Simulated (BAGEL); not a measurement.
# A workflow on GaSiH4F (SMILES [F][GaH][SiH3])

Wanted: a single-point energy (HF/def2-SVP), then a single-point energy (NEVPT2(2,2)/def2-SVP) of GaSiH4F. 

Program for the calculation: BAGEL 1.2.2.

2 further runs of the same task are left out: 2 set aside as unsound or not needed.

## Step 1: The molecule

GaSiH4F: 7 atoms, total charge 0, spin state singlet. SMILES: `[F][GaH][SiH3]`. The Si3–H5 distance was set to 2.826 Å, away from the relaxed value. At this shape a bond of the SMILES string is far longer than usual.

Bond lengths: F1–Ga2 1.766 Å, Ga2–Si3 2.406 Å, Ga2–H4 1.565 Å, Si3–H6 1.487 Å, Si3–H7 1.487 Å. Angles: F1–Ga2–Si3 112.7°, F1–Ga2–H4 112.3°, Si3–Ga2–H4 135.0°, Ga2–Si3–H6 111.2°, Ga2–Si3–H7 109.6°, H6–Si3–H7 108.9°.

## Step 2: A single-point energy at HF/def2-SVP (density fitting with svp-jkfit) (run 1)

File job.json:

```json
{ "bagel" : [

{
  "title" : "molecule",
  "basis" : "svp",
  "df_basis" : "svp-jkfit",
  "geometry" : [
    { "atom" : "F", "xyz" : [  2.42144592, -3.08638196,  3.76231054 ] },
    { "atom" : "Ga", "xyz" : [  2.01987912,  0.22460718,  3.64344677 ] },
    { "atom" : "Si", "xyz" : [  1.92766049,  1.83238616, -0.60862598 ] },
    { "atom" : "H", "xyz" : [  1.80067089,  1.42533916,  6.33706239 ] },
    { "atom" : "H", "xyz" : [ -2.26030142, -0.23753857, -3.19666071 ] },
    { "atom" : "H", "xyz" : [  1.71090890,  4.63409412, -0.63168064 ] },
    { "atom" : "H", "xyz" : [  4.28244821,  1.09029072, -1.95033153 ] }
  ]
},
{ "title" : "hf" },
{ "title" : "print", "file" : "orbitals.molden", "orbitals" : true }

]}
```

On the command line:

```console
$ BAGEL_NUM_THREADS=1 BAGEL job.json > job.out
```

What it wrote:

```text
* using 1 threads per process

  ===============================================================
  ===============================================================

  *** Geometry ***

  { "atom" : "F", "xyz" : [      2.421446,     -3.086382,      3.762311 ] },
  { "atom" : "Ga", "xyz" : [      2.019879,      0.224607,      3.643447 ] },
  { "atom" : "Si", "xyz" : [      1.927660,      1.832386,     -0.608626 ] },
  { "atom" : "H", "xyz" : [      1.800671,      1.425339,      6.337062 ] },
  { "atom" : "H", "xyz" : [     -2.260301,     -0.237539,     -3.196661 ] },
  { "atom" : "H", "xyz" : [      1.710909,      4.634094,     -0.631681 ] },
  { "atom" : "H", "xyz" : [      4.282448,      1.090291,     -1.950332 ] },

  Number of auxiliary basis functions:      543

  Since a DF basis is specified, we compute 2- and 3-index integrals:
    o Being stored without compression. Storage requirement is 0.031 GB

  Number of basis functions:       84
  Number of electrons      :       58

    * METHOD: MOLECULE                             0.26

  *** RHF ***

  === Nuclear Repulsion ===
   243.0176000999

      * DIIS with orbital gradients will be used.

  === RHF iteration (svp) ===
      0      -2313.21674708          0.01689344           0.09
      1      -2313.32142712          0.01268858           0.09
      2      -2313.40580671          0.00122655           0.09
      3      -2313.40744014          0.00037072           0.08
      4      -2313.40754841          0.00009909           0.08
      5      -2313.40755829          0.00003744           0.09
      6      -2313.40755978          0.00001547           0.09
      7      -2313.40756022          0.00000376           0.08
      8      -2313.40756024          0.00000155           0.08
      9      -2313.40756024          0.00000060           0.09
     10      -2313.40756024          0.00000021           0.09
     11      -2313.40756024          0.00000010           0.09
     12      -2313.40756024          0.00000003           0.09
     13      -2313.40756024          0.00000001           0.09
     14      -2313.40756024          0.00000001           0.09
    * SCF iteration converged.

    * Permanent dipole moment:
           (   -0.643415,    -1.309014,    -0.485644) a.u.

    * METHOD: HF                                   1.53

    * METHOD: PRINT                                0.01

  ===============================================================
```

Run time: 2 s. Hardware: 1 thread of Arm Neoverse V2, shared host.

## Step 3: A single-point energy at NEVPT2(2,2)/def2-SVP (density fitting with svp-jkfit) (run 2)

File job.json:

```json
{ "bagel": [

{
  "title": "molecule",
  "basis": "svp",
  "df_basis": "svp-jkfit",
  "geometry": [
    { "atom": "F", "xyz": [     2.42144592,    -3.08638196,     3.76231054 ] },
    { "atom": "Ga", "xyz": [     2.01987912,     0.22460718,     3.64344677 ] },
    { "atom": "Si", "xyz": [     1.92766049,     1.83238616,    -0.60862598 ] },
    { "atom": "H", "xyz": [     1.80067089,     1.42533916,     6.33706239 ] },
    { "atom": "H", "xyz": [    -2.26030142,    -0.23753857,    -3.19666071 ] },
    { "atom": "H", "xyz": [     1.71090890,     4.63409412,    -0.63168064 ] },
    { "atom": "H", "xyz": [     4.28244821,     1.09029072,    -1.95033153 ] }
  ]
},

{ "title": "hf" },

{
  "title": "nevpt2",
  "nstate": 1,
  "nact": 2,
  "nclosed": 28,
  "nspin": 0,
  "active": [29, 30],
  "maxiter": 200,
  "natocc": true,
  "ncore": 15
},

{ "title": "print", "file": "orbitals.molden", "orbitals": true }

]}
```

On the command line:

```console
$ BAGEL_NUM_THREADS=1 BAGEL job.json > job.out
```

What it wrote:

```text
* using 1 threads per process

  ===============================================================
  ===============================================================

  *** Geometry ***

  { "atom" : "F", "xyz" : [      2.421446,     -3.086382,      3.762311 ] },
  { "atom" : "Ga", "xyz" : [      2.019879,      0.224607,      3.643447 ] },
  { "atom" : "Si", "xyz" : [      1.927660,      1.832386,     -0.608626 ] },
  { "atom" : "H", "xyz" : [      1.800671,      1.425339,      6.337062 ] },
  { "atom" : "H", "xyz" : [     -2.260301,     -0.237539,     -3.196661 ] },
  { "atom" : "H", "xyz" : [      1.710909,      4.634094,     -0.631681 ] },
  { "atom" : "H", "xyz" : [      4.282448,      1.090291,     -1.950332 ] },

  Number of auxiliary basis functions:      543

  Since a DF basis is specified, we compute 2- and 3-index integrals:
    o Being stored without compression. Storage requirement is 0.031 GB

  Number of basis functions:       84
  Number of electrons      :       58

    * METHOD: MOLECULE                             0.26

  *** RHF ***

  === Nuclear Repulsion ===
   243.0176000999

      * DIIS with orbital gradients will be used.

  === RHF iteration (svp) ===
      0      -2313.21674708          0.01689344           0.09
      1      -2313.32142712          0.01268858           0.09
      2      -2313.40580671          0.00122655           0.09
      3      -2313.40744014          0.00037072           0.09
      4      -2313.40754841          0.00009909           0.09
      5      -2313.40755829          0.00003744           0.08
      6      -2313.40755978          0.00001547           0.08
      7      -2313.40756022          0.00000376           0.08
      8      -2313.40756024          0.00000155           0.08
      9      -2313.40756024          0.00000060           0.08
     10      -2313.40756024          0.00000021           0.08
     11      -2313.40756024          0.00000010           0.08
     12      -2313.40756024          0.00000003           0.09
     13      -2313.40756024          0.00000001           0.09
     14      -2313.40756024          0.00000001           0.08
    * SCF iteration converged.

    * Permanent dipole moment:
           (   -0.643415,    -1.309014,    -0.485644) a.u.

    * METHOD: HF                                   1.53

    * freezing 15 orbitals
  ---------------------------
      CASSCF calculation
  ---------------------------

    ==== Active orbitals : =====
         Orbital 29
         Orbital 30
    ============================

    * nstate   :      1
    * nclosed  :     28
    * nact     :      2
    * nvirt    :     54
  === CASSCF iteration (svp) ===

    * Using the second-order algorithm

      0  0     -2313.43387519     3.41e-03      0.02

      1  0     -2313.46349304     1.59e-03      0.49

      2  0     -2313.46714469     4.86e-04      0.47

      3  0     -2313.46733534     1.53e-04      0.48

      4  0     -2313.46734916     4.38e-05      0.45

      5  0     -2313.46735026     1.23e-05      0.46

      6  0     -2313.46735035     3.47e-06      0.46

      7  0     -2313.46735035     9.74e-07      0.46

      8  0     -2313.46735035     2.73e-07      0.46

      9  0     -2313.46735035     7.67e-08      0.43

     10  0     -2313.46735035     2.15e-08      0.40

     11  0     -2313.46735035     6.04e-09      0.35

    * Second-order optimization converged. *

     guess   0:   closed 1.                   open ..

  === FCI iteration ===

      0  0     -2313.40096077     7.38e-02      0.00
      1  0     -2313.46616150     9.89e-03      0.00
      2  0 *   -2313.46735035     2.24e-16      0.00

     * ci vector, state   0, <S^2> = 0.0000
       2.     0.9116285180
       .2    -0.4110151398

  === DF-NEVPT2 calculation ===

    * 3-index integral transformation done
    * assembly done

      NEVPT2 correlation energy:   -0.4823140403      0.14

          (+0)     -0.4555106125
          (+0)'    -0.0046123989
          (+1)     -0.0051203523
          (+1)'    -0.0000000000
          (+2)     -0.0001738556
          (-1)     -0.0155577415
          (-1)'     0.0000000000
          (-2)     -0.0013390796

      NEVPT2 total energy:       -2313.9496643934

    * METHOD: NEVPT2                               5.38

    * METHOD: PRINT                                0.01

  ===============================================================
```

Wall time 7.5 s (1 thread of Arm Neoverse V2, shared host).

## Step 4: Summary of results

```
                                 quantity           value
         run 1, HF/def2-SVP: total energy  -2313.40756 Eh
        run 1, HF/def2-SVP: dipole moment          3.91 D
          run 1, HF/def2-SVP: HOMO energy        -8.92 eV
          run 1, HF/def2-SVP: LUMO energy        -0.75 eV
        run 1, HF/def2-SVP: HOMO–LUMO gap         8.17 eV
run 2, NEVPT2(2,2)/def2-SVP: total energy  -2313.94966 Eh
```
